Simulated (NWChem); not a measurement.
Species: bromotrifluoromethane (CBrF3); SMILES C(F)(F)(Br)F

Results from NWChem. Pople sets run with spherical d functions. This build's default masses of Se (78.918 u) and Br (79.917 u) are each other's, which moves their modes by up to 0.6 %. Each level has its own optimisation; frequencies are unscaled.

```tsv
level	r C–F (Å)	r Br–C (Å)	highest harmonic frequency (cm⁻¹)	lowest (cm⁻¹)	zero-point energy (kcal/mol)	dipole (D)
Hartree-Fock/STO-3G	1.367	1.951	1488	313	10.1	0.30
Hartree-Fock/3-21G	1.335	1.962	1420	309	9.8	0.88
Hartree-Fock/6-31G*	1.307	1.915	1409	334	10.2	0.43
B3LYP/6-31G*	1.330	1.957	1260	297	9.1	0.04
LDA (Slater exchange, VWN5)/def2-SVP	1.316	1.930	1276	298	9.2	0.14
PBE/def2-SVP	1.334	1.959	1211	292	8.8	0.14
BLYP/def2-SVP	1.341	…	…	…	8.7	…
PBE0/def2-SVP	1.318	1.931	1290	309	9.4	0.30
```

### Question
Complete the blanks.

### Answer

- BLYP/def2-SVP, r Br–C (Å): 1.981
- BLYP/def2-SVP, highest harmonic frequency (cm⁻¹): 1180
- BLYP/def2-SVP, lowest (cm⁻¹): 286
- BLYP/def2-SVP, dipole (D): 0.20
